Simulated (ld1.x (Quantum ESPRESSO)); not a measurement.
# How the radius of the d waves shapes a TM potential for Sm

Aim: generate and test one potential in full, then change the radius of the d waves and see what happens to hardness, ghosts and transferability.

Method: ld1.x (Quantum ESPRESSO) 7.5, PBE, scalar-relativistic.

2 further runs of the same task are left out: 2 that didn't finish.

## (1) Starting point

The settings as typed:

```json
{
  "element": "samarium (Sm, Z = 62)",
  "type": "norm-conserving Troullier–Martins (Kleinman–Bylander form)",
  "frozen core": "[Kr] 4d10",
  "valence charge": "16",
  "reference configuration": "4f6 5s2 5p6 5d0 6s1.75 6p0.25",
  "partial waves": "5s (bound): rc 2.50 bohr; 5p (bound): rc 2.40 bohr; 5d (bound, empty): rc 3.20 bohr; 4f (bound): rc 1.65 bohr",
  "occupied shells without a wave": "6p, 6s",
  "local potential": "all-electron potential smoothed inside 3.00 bohr (lloc = -2)",
  "core correction": "not asked for"
}
```

The nodes and maxima of the atom's own shells, from an earlier all-electron run, set the scale for the radii.

All-electron outer shells of the reference configuration (PBE, scalar-relativistic, ld1.x):

```json
{"shell": "4p", "level (eV)": "-247.80", "outermost node (bohr)": "0.30", "outermost maximum (bohr)": "0.56"}
{"shell": "4d", "level (eV)": "-129.13", "outermost node (bohr)": "0.28", "outermost maximum (bohr)": "0.59"}
{"shell": "5s", "level (eV)": "-43.61", "outermost node (bohr)": "0.69", "outermost maximum (bohr)": "1.27"}
{"shell": "5p", "level (eV)": "-23.57", "outermost node (bohr)": "0.73", "outermost maximum (bohr)": "1.43"}
{"shell": "6s", "level (eV)": "-3.77", "outermost node (bohr)": "1.70", "outermost maximum (bohr)": "3.66"}
{"shell": "4f", "level (eV)": "-2.80", "outermost node (bohr)": "–", "outermost maximum (bohr)": "0.61"}
{"shell": "5d", "level (eV)": "-1.93", "outermost node (bohr)": "0.84", "outermost maximum (bohr)": "2.17"}
{"shell": "6p", "level (eV)": "-1.37", "outermost node (bohr)": "2.05", "outermost maximum (bohr)": "4.94"}
```

## (2) Generation of the first potential

File Sm.in:

```
 &input
   title='Sm', zed=62., rel=1, dft='PBE', iswitch=3,
   config='[Xe] 4f6 5d0 6s1.75 6p0.25',
   nld=4, rlderiv=3.50, eminld=-5.0, emaxld=5.0, deld=0.02
 /
 &inputp
   pseudotype=2, tm=.true., lloc=-2, rcloc=3.00,
   nlcc=.false.,
   file_pseudopw='Sm.UPF', file_wfcaegen='ae.wfc', file_wfcncgen='nc.wfc', file_beta='beta', file_chi='chi'
 /
4
5S  1  0   2.00   0.00  2.50  2.50  0.0
5P  2  1   6.00   0.00  2.40  2.40  0.0
5D  3  2   0.00   0.00  3.20  3.20  0.0
4F  4  3   6.00   0.00  1.65  1.65  0.0
 &test
   configts(1)='4f6 5s2 5p6 5d0 6s1.75 6p0.25'
 /
```

Started as:

```sh
$ ld1.x < Sm.in > Sm.out
```

Output in Sm.out (without the banner and most projector matrices):

```text
     Program LD1 v.7.5
     --------------------------- All-electron run ----------------------------

     Sm
     scalar relativistic calculation

     atomic number is 62.00
     dft =PBE   lsd =0 sic =0 latt =0  beta=0.20 tr2=1.0E-14
     Exchange-correlation= PBE
                           (   1   4   3   4   0   0   0)
     mesh =1259 r(mesh) =  99.27220 a.u. xmin = -7.00 dx = 0.01250
     1 Ry =  13.60569312 eV, c = 137.03599908

     n l     nl                  e(Ry)          e(Ha)          e(eV)
     1 0     1S 1( 2.00)     -3430.9592     -1715.4796    -46680.5781
     2 0     2S 1( 2.00)      -560.6690      -280.3345     -7628.2901
     2 1     2P 1( 6.00)      -500.1077      -250.0539     -6804.3124
     3 0     3S 1( 2.00)      -122.8587       -61.4294     -1671.5783
     3 1     3P 1( 6.00)      -103.9299       -51.9650     -1414.0388
     4 0     4S 1( 2.00)       -24.4317       -12.2158      -332.4101
     4 1     4P 1( 6.00)       -18.2126        -9.1063      -247.7950
     3 2     3D 1(10.00)       -78.3177       -39.1588     -1065.5660
     5 0     5S 1( 2.00)        -3.2053        -1.6027       -43.6107
     5 1     5P 1( 6.00)        -1.7323        -0.8662       -23.5693
     4 2     4D 1(10.00)        -9.4906        -4.7453      -129.1262
     4 3     4F 1( 6.00)        -0.2058        -0.1029        -2.7998
     5 2     5D 1( 0.00)        -0.1422        -0.0711        -1.9341
     6 0     6S 1( 1.75)        -0.2773        -0.1387        -3.7733
     6 1     6P 1( 0.25)        -0.1004        -0.0502        -1.3660

     final scf error:  1.3E-15 reached in  29 iterations

     Etot =  -20854.388953 Ry,  -10427.194476 Ha, -283738.416361 eV

     Ekin =   22293.749534 Ry,   11146.874767 Ha,  303321.914717 eV
     Encl =  -50768.400038 Ry,  -25384.200019 Ha, -690739.271264 eV
     Eh   =    8090.743545 Ry,    4045.371772 Ha,  110080.173810 eV
     Exc  =    -470.481994 Ry,    -235.240997 Ha,   -6401.233624 eV

     normalization and overlap integrals

     s(1S/1S) =  1.000000  <r> =   0.0227  <r2> =    0.0007  r(max) =   0.0144
     s(2S/2S) =  1.000000  <r> =   0.0970  <r2> =    0.0111  r(max) =   0.0819
     s(2P/2P) =  1.000000  <r> =   0.0855  <r2> =    0.0089  r(max) =   0.0662
     s(3S/3S) =  1.000000  <r> =   0.2549  <r2> =    0.0742  r(max) =   0.2341
     s(3P/3P) =  1.000000  <r> =   0.2533  <r2> =    0.0743  r(max) =   0.2283
     s(4S/4S) =  1.000000  <r> =   0.5791  <r2> =    0.3785  r(max) =   0.5408
     s(4P/4P) =  1.000000  <r> =   0.6132  <r2> =    0.4276  r(max) =   0.5615
     s(3D/3D) =  1.000000  <r> =   0.2310  <r2> =    0.0627  r(max) =   0.1869
     s(5S/5S) =  1.000000  <r> =   1.4098  <r2> =    2.2372  r(max) =   1.2654
     s(5P/5P) =  1.000000  <r> =   1.6602  <r2> =    3.1373  r(max) =   1.4339
     s(4D/4D) =  1.000000  <r> =   0.6707  <r2> =    0.5221  r(max) =   0.5903
     s(4F/4F) =  1.000000  <r> =   1.0174  <r2> =    1.4620  r(max) =   0.6129
     s(5D/5D) =  1.000000  <r> =   3.2851  <r2> =   13.5816  r(max) =   2.1660
     s(6S/6S) =  1.000000  <r> =   4.2967  <r2> =   20.9852  r(max) =   3.6615
     s(6P/6P) =  1.000000  <r> =   6.0232  <r2> =   41.7844  r(max) =   4.9425

     ------------------------ End of All-electron run ------------------------

     --------------------- Generating NC pseudopotential ---------------------

      Generating local potential from pseudized AE potential:
      Matching radius rcloc =   3.0000
      Enforcing V''(0)=0 (lloc=-2)

      Local pseudo, rcloc= 2.998 Estimated cut-off energy=     3.74 Ry

      Wfc   5S  rcut= 2.516  Using Troullier-Martins method

      Wfc   5P  rcut= 2.394  Using Troullier-Martins method

      Wfc   5D  rcut= 3.231  Using Troullier-Martins method

      Wfc   4F  rcut= 1.645  Using Troullier-Martins method

     ------------------- End of pseudopotential generation -------------------

     [... the all-electron block is printed once more ...]


     Computing logarithmic derivative in   3.50481
     Computing logarithmic derivative in   3.50481
     Computing the partial wave expansion
     R is outside the sphere for l=    0 j= 0.00
     R is outside the sphere for l=    1 j= 0.00
     R is outside the sphere for l=    2 j= 0.00
     R is outside the sphere for l=    3 j= 0.00

     ---------------------- Testing the pseudopotential ----------------------

     Sm
     scalar relativistic calculation

     atomic number is 62.00   valence charge is 16.00
     dft =PBE   lsd =0 sic =0 latt =0  beta=0.20 tr2=1.0E-14
     mesh =1259 r(mesh) =  99.27220 xmin = -7.00 dx = 0.01250

     n l     nl             e AE (Ry)        e PS (Ry)    De AE-PS (Ry)
     4 3     4F   1( 6.00)       -0.20578       -0.20578       -0.00000
     1 0     5S   1( 2.00)       -3.20532       -3.20532       -0.00000
     2 1     5P   1( 6.00)       -1.73231       -1.73231        0.00000
     3 2     5D   1( 0.00)       -0.14215       -0.14215       -0.00000
     2 0     6S   1( 1.75)       -0.27733       -0.26808       -0.00925  !
     3 1     6P   1( 0.25)       -0.10040       -0.09647       -0.00393

     eps = 4.7E-15  iter = 15

     Etot =  -20854.388953 Ry,  -10427.194476 Ha, -283738.416361 eV
     Etotps =  -159.206355 Ry,     -79.603177 Ha,   -2166.112806 eV

     Ekin =     140.323110 Ry,      70.161555 Ha,    1909.193172 eV
     Encl =    -299.255757 Ry,    -149.627878 Ha,   -4071.581990 eV
     Ehrt =     146.147919 Ry,      73.073959 Ha,    1988.443736 eV
     Ecxc =     -18.210645 Ry,      -9.105323 Ha,    -247.768450 eV
     Epseu=    -128.210982 Ry,     -64.105491 Ha,   -1744.399275 eV

     ---------------------- End of pseudopotential test ----------------------
```

Run time: 3 s. Hardware: 1 thread, shared host. (Generation and the later configuration tests together.)

All-electron and pseudo partial waves u(r) = r·R(r), from the program's wave files:

```
r (bohr)    5d AE   5d PS
   0.160   0.1457  0.0015
   0.320  -0.0833  0.0113
   0.480  -0.2287  0.0361
   0.640  -0.1779  0.0794
   0.800  -0.0361  0.1405
   0.960   0.1196  0.2151
   1.120   0.2565  0.2960
   1.280   0.3652  0.3750
   1.440   0.4456  0.4447
   1.600   0.5014  0.5000
   1.760   0.5373  0.5389
   1.920   0.5576  0.5619
   2.080   0.5664  0.5716
   2.240   0.5665  0.5710
   2.400   0.5606  0.5636
   2.560   0.5505  0.5520
   2.720   0.5374  0.5380
   2.880   0.5225  0.5226
   3.040   0.5064  0.5064
   3.200   0.4898  0.4898
   3.360   0.4730  0.4730
   3.520   0.4561  0.4561
   3.680   0.4392  0.4392
   3.840   0.4225  0.4225
   4.000   0.4058  0.4058
   4.160   0.3893  0.3893
```

## (3) Transferability test

File Sm.test.in:

```
 &input
   title='Sm', zed=62., rel=1, dft='PBE', iswitch=2,
   config='[Xe] 4f6 5d0 6s1.75 6p0.25'
 /
 &test
   file_pseudo='Sm.UPF', nconf=8,
   configts(1)='4f6 5s2 5p6 5d0 6s1.75 6p0.25',
   configts(2)='4f6 5s2 5p6 5d0 6s2 6p0',
   configts(3)='4f6 5s2 5p6 5d0 6s1 6p0',
   configts(4)='4f6 5s2 5p6 5d0 6s0 6p0',
   configts(5)='4f6 5s2 5p6 5d0 6s0 6p2',
   configts(6)='4f5 5s2 5p6 5d1 6s1 6p0',
   configts(7)='4f6 5s2 5p6 5d0 6s0 6p1',
   configts(8)='4f5 5s2 5p6 5d1 6s2 6p0'
 /
```

Started as:

```sh
$ ld1.x < Sm.test.in > Sm.test.out
```

Sm.test.out, the pseudopotential blocks, each with the warnings that came before it:

```text
     ---------------------- Testing the pseudopotential ----------------------

     Sm
     scalar relativistic calculation

     atomic number is 62.00   valence charge is 16.00
     dft =PBE   lsd =0 sic =0 latt =0  beta=0.20 tr2=1.0E-14
     mesh =1259 r(mesh) =  99.27220 xmin = -7.00 dx = 0.01250

     n l     nl             e AE (Ry)        e PS (Ry)    De AE-PS (Ry)
     4 3     4F   1( 6.00)       -0.20578       -0.20578       -0.00000
     1 0     5S   1( 2.00)       -3.20532       -3.20532       -0.00000
     2 1     5P   1( 6.00)       -1.73231       -1.73231        0.00000
     3 2     5D   1( 0.00)       -0.14215       -0.14215       -0.00000
     2 0     6S   1( 1.75)       -0.27733       -0.26808       -0.00925  !
     3 1     6P   1( 0.25)       -0.10040       -0.09647       -0.00393

     eps = 2.3E-15  iter = 15

     Etot =  -20854.388953 Ry,  -10427.194476 Ha, -283738.416361 eV
     Etotps =  -159.206355 Ry,     -79.603178 Ha,   -2166.112810 eV

     Ekin =     140.323110 Ry,      70.161555 Ha,    1909.193175 eV
     Encl =    -299.255757 Ry,    -149.627878 Ha,   -4071.581994 eV
     Ehrt =     146.147919 Ry,      73.073960 Ha,    1988.443741 eV
     Ecxc =     -18.210645 Ry,      -9.105323 Ha,    -247.768450 eV
     Epseu=    -128.210982 Ry,     -64.105491 Ha,   -1744.399281 eV

     ---------------------- End of pseudopotential test ----------------------

     ---------------------- Testing the pseudopotential ----------------------

     Sm
     [...]
     n l     nl             e AE (Ry)        e PS (Ry)    De AE-PS (Ry)
     4 3     4F   1( 6.00)       -0.18154       -0.18086       -0.00068
     1 0     5S   1( 2.00)       -3.18018       -3.18011       -0.00007
     2 1     5P   1( 6.00)       -1.70739       -1.70737       -0.00002
     3 2     5D   1( 0.00)       -0.12361       -0.12356       -0.00005
     2 0     6S   1( 2.00)       -0.26329       -0.25415       -0.00913  !
     3 1     6P   1( 0.00)       -0.08879       -0.08499       -0.00379

     eps = 9.6E-15  iter = 14

     Etot =  -20854.432852 Ry,  -10427.216426 Ha, -283739.013644 eV
     Etotps =  -159.248935 Ry,     -79.624468 Ha,   -2166.692140 eV
     dEtot_ae =      -0.043900 Ry
     dEtot_ps =      -0.042580 Ry,   Delta E=      -0.001320 Ry

     [...]
     ---------------------- End of pseudopotential test ----------------------

     ---------------------- Testing the pseudopotential ----------------------

     Sm
     [...]
     n l     nl             e AE (Ry)        e PS (Ry)    De AE-PS (Ry)
     4 3     4F   1( 6.00)       -0.62951       -0.62387       -0.00564  !
     1 0     5S   1( 2.00)       -3.63292       -3.62514       -0.00779  !
     2 1     5P   1( 6.00)       -2.15899       -2.15153       -0.00746  !
     3 2     5D   1( 0.00)       -0.52929       -0.52374       -0.00554  !
     2 0     6S   1( 1.00)       -0.61881       -0.60321       -0.01560  !
     3 1     6P   1( 0.00)       -0.39011       -0.37977       -0.01034  !

     eps = 3.7E-16  iter = 12

     Etot =  -20853.995804 Ry,  -10426.997902 Ha, -283733.067302 eV
     Etotps =  -158.824012 Ry,     -79.412006 Ha,   -2160.910765 eV
     dEtot_ae =       0.393149 Ry
     dEtot_ps =       0.382343 Ry,   Delta E=       0.010805 Ry

     [...]
     ---------------------- End of pseudopotential test ----------------------

     ---------------------- Testing the pseudopotential ----------------------

     Sm
     [...]
     n l     nl             e AE (Ry)        e PS (Ry)    De AE-PS (Ry)
     4 3     4F   1( 6.00)       -1.15469       -1.14767       -0.00703  !
     1 0     5S   1( 2.00)       -4.16337       -4.14963       -0.01373  !
     2 1     5P   1( 6.00)       -2.68503       -2.67126       -0.01378  !
     3 2     5D   1( 0.00)       -1.00111       -0.98970       -0.01141  !
     2 0     6S   1( 0.00)       -1.01278       -0.98982       -0.02296  !
     3 1     6P   1( 0.00)       -0.72086       -0.70047       -0.02040  !

     eps = 1.3E-15  iter = 19

     Etot =  -20853.180749 Ry,  -10426.590375 Ha, -283721.977913 eV
     Etotps =  -158.027784 Ry,     -79.013892 Ha,   -2150.077532 eV
     dEtot_ae =       1.208204 Ry
     dEtot_ps =       1.178571 Ry,   Delta E=       0.029632 Ry

     [...]
     ---------------------- End of pseudopotential test ----------------------

     Warning: n=4, l=3 expected 0 nodes, found 1
     ---------------------- Testing the pseudopotential ----------------------

     Sm
     [...]
     n l     nl             e AE (Ry)        e PS (Ry)    De AE-PS (Ry)
     4 3     4F   1( 6.00)       -0.36093       -0.36866        0.00773  !
     1 0     5S   1( 2.00)       -3.36637       -3.36925        0.00288
     2 1     5P   1( 6.00)       -1.89096       -1.89299        0.00204
     3 2     5D   1( 0.00)       -0.25818       -0.25949        0.00131
     2 0     6S   1( 0.00)       -0.35918       -0.34975       -0.00943  !
     3 1     6P   1( 2.00)       -0.16584       -0.16116       -0.00468

     eps = 5.5E-15  iter = 19

     Etot =  -20854.064764 Ry,  -10427.032382 Ha, -283734.005544 eV
     Etotps =  -158.891009 Ry,     -79.445505 Ha,   -2161.822309 eV
     dEtot_ae =       0.324189 Ry
     dEtot_ps =       0.315346 Ry,   Delta E=       0.008843 Ry

     [...]
     ---------------------- End of pseudopotential test ----------------------

     Warning: n=1, l=0 expected 0 nodes, found 1
     ---------------------- Testing the pseudopotential ----------------------

     Sm
     [...]
     n l     nl             e AE (Ry)        e PS (Ry)    De AE-PS (Ry)
     4 3     4F   1( 5.00)       -1.04101       -1.03499       -0.00602  !
     1 0     5S   1( 2.00)       -3.88984       -3.93402        0.04418  !
     2 1     5P   1( 6.00)       -2.36624       -2.37457        0.00834  !
     3 2     5D   1( 1.00)       -0.62537       -0.61601       -0.00936  !
     2 0     6S   1( 1.00)       -0.66285       -0.65120       -0.01166  !
     3 1     6P   1( 0.00)       -0.41510       -0.40169       -0.01341  !

     eps = 1.0E-14  iter = 20

     Etot =  -20853.741612 Ry,  -10426.870806 Ha, -283729.608843 eV
     Etotps =  -158.568566 Ry,     -79.284283 Ha,   -2157.435251 eV
     dEtot_ae =       0.647341 Ry
     dEtot_ps =       0.637789 Ry,   Delta E=       0.009552 Ry

     [...]
     ---------------------- End of pseudopotential test ----------------------

     ---------------------- Testing the pseudopotential ----------------------

     Sm
     [...]
     n l     nl             e AE (Ry)        e PS (Ry)    De AE-PS (Ry)
     4 3     4F   1( 6.00)       -0.71809       -0.71973        0.00164
     1 0     5S   1( 2.00)       -3.72455       -3.72074       -0.00381
     2 1     5P   1( 6.00)       -2.24856       -2.24412       -0.00444
     3 2     5D   1( 0.00)       -0.59801       -0.59410       -0.00391
     2 0     6S   1( 0.00)       -0.66973       -0.65497       -0.01476  !
     3 1     6P   1( 1.00)       -0.43850       -0.42870       -0.00980  !

     eps = 5.3E-15  iter = 12

     Etot =  -20853.765699 Ry,  -10426.882849 Ha, -283729.936558 eV
     Etotps =  -158.598971 Ry,     -79.299485 Ha,   -2157.848928 eV
     dEtot_ae =       0.623254 Ry
     dEtot_ps =       0.607384 Ry,   Delta E=       0.015870 Ry

     [...]
     ---------------------- End of pseudopotential test ----------------------

     ---------------------- Testing the pseudopotential ----------------------

     Sm
     [...]
     n l     nl             e AE (Ry)        e PS (Ry)    De AE-PS (Ry)
     4 3     4F   1( 5.00)       -0.58511       -0.57929       -0.00582  !
     1 0     5S   1( 2.00)       -3.43358       -3.48010        0.04652  !
     2 1     5P   1( 6.00)       -1.91070       -1.92267        0.01197  !
     3 2     5D   1( 1.00)       -0.20144       -0.19614       -0.00530  !
     2 0     6S   1( 2.00)       -0.29360       -0.28521       -0.00840  !
     3 1     6P   1( 0.00)       -0.09822       -0.09112       -0.00710  !

     eps = 8.9E-15  iter = 22

     Etot =  -20854.215959 Ry,  -10427.107979 Ha, -283736.062657 eV
     Etotps =  -159.032946 Ry,     -79.516473 Ha,   -2163.753465 eV
     dEtot_ae =       0.172994 Ry
     dEtot_ps =       0.173409 Ry,   Delta E=      -0.000415 Ry

     [...]
     ---------------------- End of pseudopotential test ----------------------
```

Energies count from the reference configuration 4f6 5s2 5p6 5d0 6s1.75 6p0.25; the error is all-electron less pseudo. A star marks tests that logged a warning.

```tsv
valence configuration	charge	ΔE all-electron (eV)	error AE − PS (meV)
4f6 5s2 5p6 5d0 6s2 6p0	0	-0.597	-18
4f6 5s2 5p6 5d0 6s1 6p0	+1	5.349	+147
4f6 5s2 5p6 5d0 6s0 6p0	+2	16.438	+403
4f6 5s2 5p6 5d0 6s0 6p2 *	0	4.411	+120
4f5 5s2 5p6 5d1 6s1 6p0 *	+1	8.808	+130
4f6 5s2 5p6 5d0 6s0 6p1	+1	8.480	+216
4f5 5s2 5p6 5d1 6s2 6p0	0	2.354	-5.6
```

## (4) Does it scatter like the atom?

Taken from the files of the generation run. The phase is arctan(r·u′/u) with u = r·R, unwrapped, with energies in Ry. A pole is an energy at which the radial function vanishes at the test radius. The pseudo phase is shifted by a multiple of π to meet the all-electron one at the reference energy. Levels narrower than the energy grid can be missing from the poles. The last column is the largest difference on the grid between −1 and +1 Ry.

| channel | radius (bohr) | reference (Ry) | poles AE | poles PS | window around the reference with phases within 0.05 rad (Ry) | largest difference near zero (rad) |
| --- | --- | --- | --- | --- | --- | --- |
| s | 3.50 | -3.21 | -3.19, 1.24 | -3.19, 1.25 | below -0.5 | 0.105 |
| p | 3.50 | -1.73 | -1.68, 2.19 | -1.68, 2.40 | below 0.0 | 0.232 |
| d | 3.50 | -0.14 | 0.30, 3.94 | 0.30, 4.30 | below 1.3 | 0.015 |
| f | 3.50 | -0.21 | -0.18, 2.44 | -0.18, 3.05 | below 0.5 | 0.313 |

Phases (rad) along the scan:

```
E (Ry)    f AE    f PS    d AE    d PS
 -5.00   1.449   1.449   1.442   1.442
 -4.48   1.442   1.442   1.434   1.434
 -3.96   1.435   1.435   1.425   1.425
 -3.44   1.427   1.427   1.414   1.414
 -2.92   1.416   1.416   1.400   1.400
 -2.40   1.403   1.403   1.381   1.381
 -1.88   1.385   1.386   1.353   1.353
 -1.36   1.361   1.362   1.307   1.307
 -0.84   1.322   1.325   1.202   1.203
 -0.32   1.197   1.204   0.540   0.541
  0.20  -1.938  -1.922  -1.506  -1.503
  0.72  -2.271  -2.174  -1.741  -1.733
  1.24  -3.788  -3.247  -1.965  -1.932
  1.76  -4.502  -4.329  -2.874  -2.585
  2.28  -4.679  -4.576  -4.276  -4.130
  2.80  -4.780  -4.679  -4.544  -4.492
  3.32  -4.893  -4.745  -4.644  -4.610
  3.84  -5.171  -4.805  -4.703  -4.673
  4.36  -6.925  -4.882  -4.749  -4.717
  4.88  -7.606  -5.035  -4.796  -4.755
```

## (5) Cutoff and ghost test in a Bessel basis

A separate test, outside the generator: the pseudo-atom's Hamiltonian at the reference potential is diagonalised in spherical Bessel functions j_l(qr) that vanish at 20 bohr, with q² up to the cutoff.

All-electron valence levels (Ry): 5s -3.2053, 6s -0.2773, 5p -1.7323, 6p -0.1004, 5d -0.1421, 4f -0.2058. The lowest levels of each channel (Ry) by cutoff; the last column sums, over occupied levels, occupation times the distance from the level at 400 Ry. A positive value at high cutoff is not a bound level.

```
cutoff (Ry)     s #1     s #2     p #1     p #2     d #1     f #1  Σ f·Δε (mRy)
          8  -3.1873  -0.2675  -1.6850  -0.0940  -0.1173   0.0804        2038.8
         18  -3.2047  -0.2682  -1.7308  -0.0964  -0.1422   0.0804        1727.7
         30  -3.2052  -0.2682  -1.7323  -0.0964  -0.1422   0.0804        1717.6
         50  -3.2053  -0.2682  -1.7323  -0.0964  -0.1422   0.0804        1717.0
         80  -3.2053  -0.2682  -1.7323  -0.0964  -0.1422   0.0802        1715.7
        120  -3.2053  -0.2682  -1.7323  -0.0964  -0.1422  -0.1890         101.0
        160  -3.2053  -0.2682  -1.7323  -0.0964  -0.1422  -0.2054           2.4
        180  -3.2053  -0.2682  -1.7323  -0.0964  -0.1422  -0.2054           2.2
        230  -3.2053  -0.2682  -1.7323  -0.0964  -0.1422  -0.2057           0.5
        300  -3.2053  -0.2682  -1.7323  -0.0964  -0.1422  -0.2058           0.1
        400  -3.2053  -0.2682  -1.7323  -0.0964  -0.1422  -0.2058           0.0
```

The sum stays within 10 mRy from 160 Ry and within 1 mRy from 230 Ry. The sum leaves out empty levels, which can need more. Ghost test: no level below the all-electron spectrum of its channel (s, p, d, f tested).

(Part 1 of 2 ends here.)
